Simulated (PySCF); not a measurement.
# Ways to converge the SCF of K⁻, part 2 of 2

PySCF 2.14.0; each run moves one setting of the base script, with the edits that it forces. The steps go on from the part before.

### Step 6. Level shift 1 hartree

Variant 4 changes level shift: none → 1 hartree.

Input file input.py:

```python
from pyscf import gto, scf

mol = gto.M(
    atom='K 0 0 0',
    basis='crenbl',
    ecp={'K': 'crenbl'},
    charge=-1,
    spin=0,
    verbose=4,
)
mf = scf.RHF(mol)
mf.level_shift = 1.0
mf.kernel()
mf.mulliken_pop()
mf.dip_moment()
print('orbital energies (hartree):', mf.mo_energy[..., max(0, mol.nelec[1]-3):mol.nelec[0]+3].round(4))
```

The run is started by

```sh
$ OMP_NUM_THREADS=1 python input.py
```

The program printed:

```text
[... 23 set-up lines left out, the same as in an earlier log ...]
level_shift factor = 1.0
[... 11 set-up lines left out, the same as in an earlier log ...]
init E= 0.149030034672798
  HOMO = 0.416865482782525  LUMO = 1.05829437443248  gap/eV = 17.45417
cycle= 1 E= -27.7869772758138  delta_E= -27.9  |g|=  2.2  |ddm|= 3.51
  HOMO = 0.0216442108000758  LUMO = 1.19606697883566  gap/eV = 31.95767
cycle= 2 E= -27.8929441283239  delta_E= -0.106  |g|= 0.154  |ddm|= 0.526
  HOMO = 0.0200811281753919  LUMO = 1.19764748155354  gap/eV = 32.04321
cycle= 3 E= -27.8974146022088  delta_E= -0.00447  |g|= 0.0595  |ddm|= 0.259
  HOMO = 0.0168323114967361  LUMO = 1.19766093518377  gap/eV = 32.13198
cycle= 4 E= -27.899660779585  delta_E= -0.00225  |g|= 0.0458  |ddm|= 0.207
  HOMO = 0.0127181425643332  LUMO = 1.19677882930048  gap/eV = 32.21993
cycle= 5 E= -27.9014987271278  delta_E= -0.00184  |g|= 0.0404  |ddm|= 0.198
  HOMO = 0.0036344181366712  LUMO = 1.19305310734489  gap/eV = 32.36573
cycle= 6 E= -27.9034965117914  delta_E= -0.002  |g|= 0.035  |ddm|= 0.249
  HOMO = 0.00206734613513837  LUMO = 1.1943954442625  gap/eV = 32.44490
cycle= 7 E= -27.9049376784255  delta_E= -0.00144  |g|= 0.0301  |ddm|= 0.219
  HOMO = 0.000883012643984937  LUMO = 1.19230676778059  gap/eV = 32.42029
cycle= 8 E= -27.9060385555227  delta_E= -0.0011  |g|= 0.0257  |ddm|= 0.207
  HOMO = 4.4113574510396e-05  LUMO = 1.19310002849651  gap/eV = 32.46471
cycle= 9 E= -27.906818190066  delta_E= -0.00078  |g|= 0.0217  |ddm|= 0.183
  HOMO = 0.00037100868205231  LUMO = 1.19282506347662  gap/eV = 32.44833
cycle= 10 E= -27.9073615454305  delta_E= -0.000543  |g|= 0.0183  |ddm|= 0.158
  HOMO = 0.000127453496932217  LUMO = 1.19305425348234  gap/eV = 32.46119
cycle= 11 E= -27.9077434836463  delta_E= -0.000382  |g|= 0.0153  |ddm|= 0.138
  HOMO = 8.91600083190447e-05  LUMO = 1.19310238737414  gap/eV = 32.46354
cycle= 12 E= -27.9080110506684  delta_E= -0.000268  |g|= 0.0129  |ddm|= 0.119
  HOMO = -3.98021339274024e-05  LUMO = 1.19322876750144  gap/eV = 32.47049
cycle= 13 E= -27.9081988800156  delta_E= -0.000188  |g|= 0.0108  |ddm|= 0.102
  HOMO = 0.000796757138540771  LUMO = 1.19238555606771  gap/eV = 32.42478
cycle= 14 E= -27.9083292859636  delta_E= -0.00013  |g|= 0.00901  |ddm|= 0.0866
  HOMO = 0.000170175569828013  LUMO = 1.19301222145408  gap/eV = 32.45889
cycle= 15 E= -27.9084217044557  delta_E= -9.24e-05  |g|= 0.00755  |ddm|= 0.0747
  HOMO = 0.000157619368464923  LUMO = 1.19302069466736  gap/eV = 32.45946
cycle= 16 E= -27.9084866591398  delta_E= -6.5e-05  |g|= 0.00633  |ddm|= 0.0636
  HOMO = -2.0305178364044e-05  LUMO = 1.19320231847476  gap/eV = 32.46924
cycle= 17 E= -27.9085323872704  delta_E= -4.57e-05  |g|= 0.00531  |ddm|= 0.0542
  HOMO = -0.000138015857323426  LUMO = 1.19332527791117  gap/eV = 32.47579
cycle= 18 E= -27.9085645370445  delta_E= -3.21e-05  |g|= 0.00446  |ddm|= 0.046
  HOMO = -5.1765986690322e-05  LUMO = 1.19323057507352  gap/eV = 32.47087
cycle= 19 E= -27.9085871053701  delta_E= -2.26e-05  |g|= 0.00373  |ddm|= 0.0388
  HOMO = -6.60165176691319e-05  LUMO = 1.1932446751697  gap/eV = 32.47164
cycle= 20 E= -27.908602952488  delta_E= -1.58e-05  |g|= 0.00313  |ddm|= 0.0328
  HOMO = -7.36627975124193e-05  LUMO = 1.19325147230023  gap/eV = 32.47203
cycle= 21 E= -27.9086140819401  delta_E= -1.11e-05  |g|= 0.00262  |ddm|= 0.0277
  HOMO = -8.02374794963701e-05  LUMO = 1.19325778277824  gap/eV = 32.47238
cycle= 22 E= -27.908621897492  delta_E= -7.82e-06  |g|= 0.0022  |ddm|= 0.0233
  HOMO = -8.51345459194075e-05  LUMO = 1.19326245965965  gap/eV = 32.47264
cycle= 23 E= -27.9086273859095  delta_E= -5.49e-06  |g|= 0.00184  |ddm|= 0.0196
  HOMO = -9.01539030195853e-05  LUMO = 1.19326750020161  gap/eV = 32.47292
cycle= 24 E= -27.9086312399597  delta_E= -3.85e-06  |g|= 0.00154  |ddm|= 0.0165
  HOMO = -9.30198185902231e-05  LUMO = 1.19327033936117  gap/eV = 32.47307
cycle= 25 E= -27.9086339463044  delta_E= -2.71e-06  |g|= 0.00129  |ddm|= 0.0139
  HOMO = -9.63623401122327e-05  LUMO = 1.19327374522998  gap/eV = 32.47325
cycle= 26 E= -27.9086358467159  delta_E= -1.9e-06  |g|= 0.00108  |ddm|= 0.0117
  HOMO = -9.72501967768657e-05  LUMO = 1.19327458220617  gap/eV = 32.47330
cycle= 27 E= -27.9086371811687  delta_E= -1.33e-06  |g|= 0.000907  |ddm|= 0.0098
  HOMO = -9.73520596281308e-05  LUMO = 1.19327462341798  gap/eV = 32.47331
cycle= 28 E= -27.9086381181822  delta_E= -9.37e-07  |g|= 0.00076  |ddm|= 0.00822
  HOMO = -9.78794939070493e-05  LUMO = 1.19327516576488  gap/eV = 32.47333
cycle= 29 E= -27.9086387761013  delta_E= -6.58e-07  |g|= 0.000637  |ddm|= 0.0069
  HOMO = -9.83627460875436e-05  LUMO = 1.19327565680111  gap/eV = 32.47336
cycle= 30 E= -27.9086392380669  delta_E= -4.62e-07  |g|= 0.000534  |ddm|= 0.00579
  HOMO = -9.85660133314692e-05  LUMO = 1.1932758489577  gap/eV = 32.47337
cycle= 31 E= -27.9086395624474  delta_E= -3.24e-07  |g|= 0.000447  |ddm|= 0.00486
  HOMO = -9.87778008654239e-05  LUMO = 1.19327605652185  gap/eV = 32.47338
cycle= 32 E= -27.9086397902193  delta_E= -2.28e-07  |g|= 0.000375  |ddm|= 0.00407
  HOMO = -9.90535643949908e-05  LUMO = 1.19327634845974  gap/eV = 32.47340
cycle= 33 E= -27.9086399501508  delta_E= -1.6e-07  |g|= 0.000314  |ddm|= 0.00342
  HOMO = -9.91382051034329e-05  LUMO = 1.19327642992075  gap/eV = 32.47340
cycle= 34 E= -27.9086400624516  delta_E= -1.12e-07  |g|= 0.000263  |ddm|= 0.00287
  HOMO = -9.92594752382558e-05  LUMO = 1.19327655170975  gap/eV = 32.47341
cycle= 35 E= -27.9086401413073  delta_E= -7.89e-08  |g|= 0.000221  |ddm|= 0.0024
  HOMO = -9.93076130328951e-05  LUMO = 1.19327659803293  gap/eV = 32.47341
cycle= 36 E= -27.9086401966782  delta_E= -5.54e-08  |g|= 0.000185  |ddm|= 0.00201
  HOMO = -9.94399714284722e-05  LUMO = 1.19327674770528  gap/eV = 32.47342
cycle= 37 E= -27.9086402355562  delta_E= -3.89e-08  |g|= 0.000155  |ddm|= 0.00169
  HOMO = -9.9398860565536e-05  LUMO = 1.19327669465947  gap/eV = 32.47342
cycle= 38 E= -27.908640262857  delta_E= -2.73e-08  |g|= 0.00013  |ddm|= 0.00142
  HOMO = -9.93699741715925e-05  LUMO = 1.19327665742747  gap/eV = 32.47342
cycle= 39 E= -27.9086402820277  delta_E= -1.92e-08  |g|= 0.000109  |ddm|= 0.00119
  HOMO = -9.93490845393463e-05  LUMO = 1.19327663182206  gap/eV = 32.47341
cycle= 40 E= -27.9086402954891  delta_E= -1.35e-08  |g|= 9.11e-05  |ddm|= 0.000994
  HOMO = -9.93337668429017e-05  LUMO = 1.19327661442048  gap/eV = 32.47341
cycle= 41 E= -27.9086403049413  delta_E= -9.45e-09  |g|= 7.63e-05  |ddm|= 0.000833
  HOMO = -9.9322858509332e-05  LUMO = 1.19327660232879  gap/eV = 32.47341
cycle= 42 E= -27.9086403115783  delta_E= -6.64e-09  |g|= 6.4e-05  |ddm|= 0.000698
  HOMO = -9.93147828063368e-05  LUMO = 1.19327659420017  gap/eV = 32.47341
cycle= 43 E= -27.9086403162385  delta_E= -4.66e-09  |g|= 5.36e-05  |ddm|= 0.000585
  HOMO = -9.93089372185452e-05  LUMO = 1.19327658864693  gap/eV = 32.47341
cycle= 44 E= -27.9086403195107  delta_E= -3.27e-09  |g|= 4.49e-05  |ddm|= 0.00049
  HOMO = -9.93046562711708e-05  LUMO = 1.19327658490433  gap/eV = 32.47341
cycle= 45 E= -27.9086403218083  delta_E= -2.3e-09  |g|= 3.76e-05  |ddm|= 0.000411
  HOMO = -9.93020011326173e-05  LUMO = 1.19327658195571  gap/eV = 32.47341
cycle= 46 E= -27.9086403234216  delta_E= -1.61e-09  |g|= 3.15e-05  |ddm|= 0.000344
  HOMO = -9.93002401739052e-05  LUMO = 1.19327657979112  gap/eV = 32.47341
cycle= 47 E= -27.9086403245545  delta_E= -1.13e-09  |g|= 2.64e-05  |ddm|= 0.000289
  HOMO = -9.92990329740095e-05  LUMO = 1.19327657824619  gap/eV = 32.47341
cycle= 48 E= -27.9086403253499  delta_E= -7.95e-10  |g|= 2.21e-05  |ddm|= 0.000242
  HOMO = -9.45489264287946e-05  LUMO = 0.193281496329913  gap/eV = 5.26203
Extra cycle  E= -27.9086403269596  delta_E= -1.61e-09  |g|= 8.89e-06  |ddm|= 0.000784
converged SCF energy = -27.9086403269596
 ** Mulliken pop  **
pop of  0 K 3s           -0.29547
pop of  0 K 4s            1.16883
pop of  0 K 5s            1.11477
pop of  0 K 6s           -0.06264
pop of  0 K 7s            2.07452
pop of  0 K 3px          -0.01048
pop of  0 K 3py          -0.01048
pop of  0 K 3pz          -0.01048
pop of  0 K 4px           0.59067
pop of  0 K 4py           0.59067
pop of  0 K 4pz           0.59067
pop of  0 K 5px           0.84677
pop of  0 K 5py           0.84677
pop of  0 K 5pz           0.84677
pop of  0 K 6px           0.57304
pop of  0 K 6py           0.57304
pop of  0 K 6pz           0.57304
 ** Mulliken atomic charges  **
charge of    0K =     -1.00000

WARN: System has nonzero charge -1; the dipole moment is origin-dependent.
Location of origin: [0. 0. 0.]

Dipole moment(X, Y, Z, Debye): -0.00000, -0.00000, -0.00000
orbital energies (hartree): [-8.106e-01 -8.106e-01 -1.000e-04  1.933e-01  7.619e-01  7.619e-01]
```

It took 0.6 s on 1 thread of Arm Neoverse V2, shared host.

This run: E(SCF) = -27.908640 Eh (no change), 48 cycles.

### Step 7. Second-order solver on

Variant 5 changes second-order solver: off → on.

Input file input.py:

```python
from pyscf import gto, scf

mol = gto.M(
    atom='K 0 0 0',
    basis='crenbl',
    ecp={'K': 'crenbl'},
    charge=-1,
    spin=0,
    verbose=4,
)
mf = scf.RHF(mol)
mf = mf.newton()
mf.kernel()
mf.mulliken_pop()
mf.dip_moment()
print('orbital energies (hartree):', mf.mo_energy[..., max(0, mol.nelec[1]-3):mol.nelec[0]+3].round(4))
```

The run is started by

```sh
$ OMP_NUM_THREADS=1 python input.py
```

The program printed:

```text
[... 19 set-up lines left out, the same as in an earlier log ...]
******** <class 'pyscf.soscf.newton_ah.SecondOrderRHF'> ********
method = SecondOrderRHF
[... 12 set-up lines left out, the same as in an earlier log ...]
******** <class 'pyscf.scf.hf.RHF'> Newton solver flags ********
SCF tol = 1e-09
conv_tol_grad = None
max. SCF cycles = 50
[... 2 set-up lines left out, the same as in an earlier log ...]
max_cycle_inner = 12
max_stepsize = 0.05
ah_start_tol = 1e+09
ah_level_shift = 0
ah_conv_tol = 1e-12
ah_lindep = 1e-14
ah_start_cycle = 1
ah_max_cycle = 40
ah_grad_trust_region = 2.5
kf_interval = 4
kf_trust_region = 5
canonicalization = True
Set conv_tol_grad to 3.16228e-05
[... 1 set-up line left out, the same as in an earlier log ...]
Initial guess E= -27.8602132854886  |g|= 1.15049
macro= 0  E= -27.9085331727363  delta_E= -0.0483199  |g|= 0.148585  3 KF 9 JK
macro= 1  E= -27.9086403272255  delta_E= -0.000107154  |g|= 0.000224331  2 KF 7 JK
macro= 2  E= -27.9086403272255  delta_E= 3.55271e-15  |g|= 1.58637e-07  1 KF 2 JK
Canonicalize SCF orbitals
macro X = 3  E=-27.9086403272255  |g|= 1.58637e-07  total 7 KF 22 JK
converged SCF energy = -27.9086403272255
 ** Mulliken pop  **
pop of  0 K 3s           -0.29547
pop of  0 K 4s            1.16883
pop of  0 K 5s            1.11477
pop of  0 K 6s           -0.06280
pop of  0 K 7s            2.07467
pop of  0 K 3px          -0.01048
pop of  0 K 3py          -0.01048
pop of  0 K 3pz          -0.01048
pop of  0 K 4px           0.59067
pop of  0 K 4py           0.59067
pop of  0 K 4pz           0.59067
pop of  0 K 5px           0.84677
pop of  0 K 5py           0.84677
pop of  0 K 5pz           0.84677
pop of  0 K 6px           0.57304
pop of  0 K 6py           0.57304
pop of  0 K 6pz           0.57304
 ** Mulliken atomic charges  **
charge of    0K =     -1.00000

WARN: System has nonzero charge -1; the dipole moment is origin-dependent.
Location of origin: [0. 0. 0.]

Dipole moment(X, Y, Z, Debye):  0.00000, -0.00000,  0.00000
orbital energies (hartree): [-8.107e-01 -8.107e-01 -1.000e-04  1.933e-01  7.619e-01  7.619e-01]
```

Run time: 0.61 s. Hardware: 1 thread of Arm Neoverse V2, shared host.

Outcome: E(SCF) = -27.908640 Eh (no change), 3 macro-iterations.

### Step 8. Smearing width 0.005 hartree

Variant 6 changes smearing width: none → 0.005 hartree.

Input file input.py:

```python
from pyscf import gto, scf

mol = gto.M(
    atom='K 0 0 0',
    basis='crenbl',
    ecp={'K': 'crenbl'},
    charge=-1,
    spin=0,
    verbose=4,
)
mf = scf.RHF(mol)
mf = scf.addons.smearing_(mf, sigma=0.005, method='fermi')
mf.kernel()
mf.mulliken_pop()
mf.dip_moment()
print('orbital energies (hartree):', mf.mo_energy[..., max(0, mol.nelec[1]-3):mol.nelec[0]+3].round(4))
```

The run is started by

```sh
$ OMP_NUM_THREADS=1 python input.py
```

The program printed:

```text
[... 19 set-up lines left out, the same as in an earlier log ...]
******** <class 'pyscf.scf.smearing.SmearingRHF'> ********
method = SmearingRHF
[... 14 set-up lines left out, the same as in an earlier log ...]
init E= 0.149030034672798
    sigma = 0.005  Optimized mu = -0.0136275532671  entropy = 3.08742502872e-05
    Total E(T) = -27.8602131057741  Free energy = -27.8602132601453  E0 = -27.8602131829597
cycle= 1 E= -27.8602131057741  delta_E=  -28  |g|= 0.616  |ddm|= 3.42
    sigma = 0.005  Optimized mu = 0.106474572681  entropy = 6.36269291669e-07
    Total E(T) = -27.9065219319079  Free energy = -27.9065219350893  E0 = -27.9065219334986
cycle= 2 E= -27.9065219319079  delta_E= -0.0463  |g|= 0.0491  |ddm|=  1.3
    sigma = 0.005  Optimized mu = 0.101421939306  entropy = 3.52134747085e-07
    Total E(T) = -27.9084055328775  Free energy = -27.9084055346382  E0 = -27.9084055337579
cycle= 3 E= -27.9084055328775  delta_E= -0.00188  |g|= 0.0115  |ddm|= 0.636
    sigma = 0.005  Optimized mu = 0.0984352623377  entropy = 3.31128842382e-07
    Total E(T) = -27.9085981559278  Free energy = -27.9085981575834  E0 = -27.9085981567556
cycle= 4 E= -27.9085981559278  delta_E= -0.000193  |g|= 0.00184  |ddm|= 0.224
    sigma = 0.005  Optimized mu = 0.0968583413646  entropy = 3.23335074063e-07
    Total E(T) = -27.9086392440316  Free energy = -27.9086392456483  E0 = -27.90863924484
cycle= 5 E= -27.9086392440316  delta_E= -4.11e-05  |g|= 0.000344  |ddm|= 0.154
    sigma = 0.005  Optimized mu = 0.0965925262383  entropy = 3.25764819503e-07
    Total E(T) = -27.9086403254484  Free energy = -27.9086403270772  E0 = -27.9086403262628
cycle= 6 E= -27.9086403254484  delta_E= -1.08e-06  |g|= 1.04e-05  |ddm|= 0.0285
    sigma = 0.005  Optimized mu = 0.0965886930041  entropy = 3.25149980983e-07
    Total E(T) = -27.9086403256797  Free energy = -27.9086403273054  E0 = -27.9086403264926
cycle= 7 E= -27.9086403256797  delta_E= -2.31e-10  |g|= 1.5e-07  |ddm|= 0.000374
    sigma = 0.005  Optimized mu = 0.0965886521114  entropy = 3.25201129018e-07
    Total E(T) = -27.9086403256795  Free energy = -27.9086403273055  E0 = -27.9086403264925
Extra cycle  E= -27.9086403256795  delta_E= 2.34e-13  |g|= 3.2e-08  |ddm|= 1.94e-06
converged SCF energy = -27.9086403256795
 ** Mulliken pop  **
pop of  0 K 3s           -0.29547
pop of  0 K 4s            1.16883
pop of  0 K 5s            1.11477
pop of  0 K 6s           -0.06280
pop of  0 K 7s            2.07467
pop of  0 K 3px          -0.01048
pop of  0 K 3py          -0.01048
pop of  0 K 3pz          -0.01048
pop of  0 K 4px           0.59067
pop of  0 K 4py           0.59067
pop of  0 K 4pz           0.59067
pop of  0 K 5px           0.84677
pop of  0 K 5py           0.84677
pop of  0 K 5pz           0.84677
pop of  0 K 6px           0.57304
pop of  0 K 6py           0.57304
pop of  0 K 6pz           0.57304
 ** Mulliken atomic charges  **
charge of    0K =     -1.00000

WARN: System has nonzero charge -1; the dipole moment is origin-dependent.
Location of origin: [0. 0. 0.]

Dipole moment(X, Y, Z, Debye):  0.00000, -0.00000,  0.00000
orbital energies (hartree): [-8.107e-01 -8.107e-01 -1.000e-04  1.933e-01  7.619e-01  7.619e-01]
```

It took 0.54 s on 1 thread of Arm Neoverse V2, shared host.

Outcome: E(SCF) = -27.908640 Eh (no change), 7 cycles.

The energy is that at the smeared occupations, without the entropy term.

### Step 9. All runs together

The summary covers parts 1 to 2.

| run | E(SCF) (hartree) | from base (eV) | cycles | gap (eV) |
| --- | --- | --- | --- | --- |
| base | -27.908640 | 0 | 7 | 5.26 |
| DIIS space 20 | -27.908640 | 0.0000 | 7 | 5.26 |
| DIIS space 2 | -27.908640 | 0.0000 | 8 | 5.26 |
| initial guess huckel | -27.908640 | 0.0000 | 6 | 5.26 |
| level shift 1 hartree | -27.908640 | 0.0000 | 48 | 5.26 |
| second-order solver on | -27.908640 | 0.0000 | 3 macro | 5.26 |
| smearing width 0.005 hartree | -27.908640 | 0.0000 | 7 | n/a |

Wall time on 1 thread of Arm Neoverse V2, shared host, start-up included: base 0.5 s; DIIS space 20 0.5 s; DIIS space 2 0.5 s; initial guess huckel 0.5 s; level shift 1 hartree 0.6 s; second-order solver on 0.61 s; smearing width 0.005 hartree 0.54 s.

Distance from each run's final energy (log10 hartree) by cycle:

```csv
run,cycle 1,cycle 2,cycle 3,cycle 5,cycle 8,cycle 12
base,-1.3,-2.7,-3.6,-6.0,done,done
DIIS space 20,-1.3,-2.7,-3.6,-6.0,done,done
DIIS space 2,-1.3,-2.7,-3.6,-5.3,-10.4,done
initial guess huckel,-3.3,-4.1,-5.5,< -11,done,done
level shift 1 hartree,-0.9,-1.8,-1.9,-2.1,-2.6,-3.2
second-order solver on,-4.0,< -11,< -11,done,done,done
smearing width 0.005 hartree,-1.3,-2.7,-3.6,-6.0,done,done
```

No change of the SCF energy comes from DIIS space 20 or DIIS space 2 or initial guess huckel or level shift 1 hartree or second-order solver on or smearing width 0.005 hartree. The base needs 7 cycles and the run with level shift 1 hartree needs 48. The cycles with DIIS space 20 repeat those of the base digit for digit, so the setting never acted.
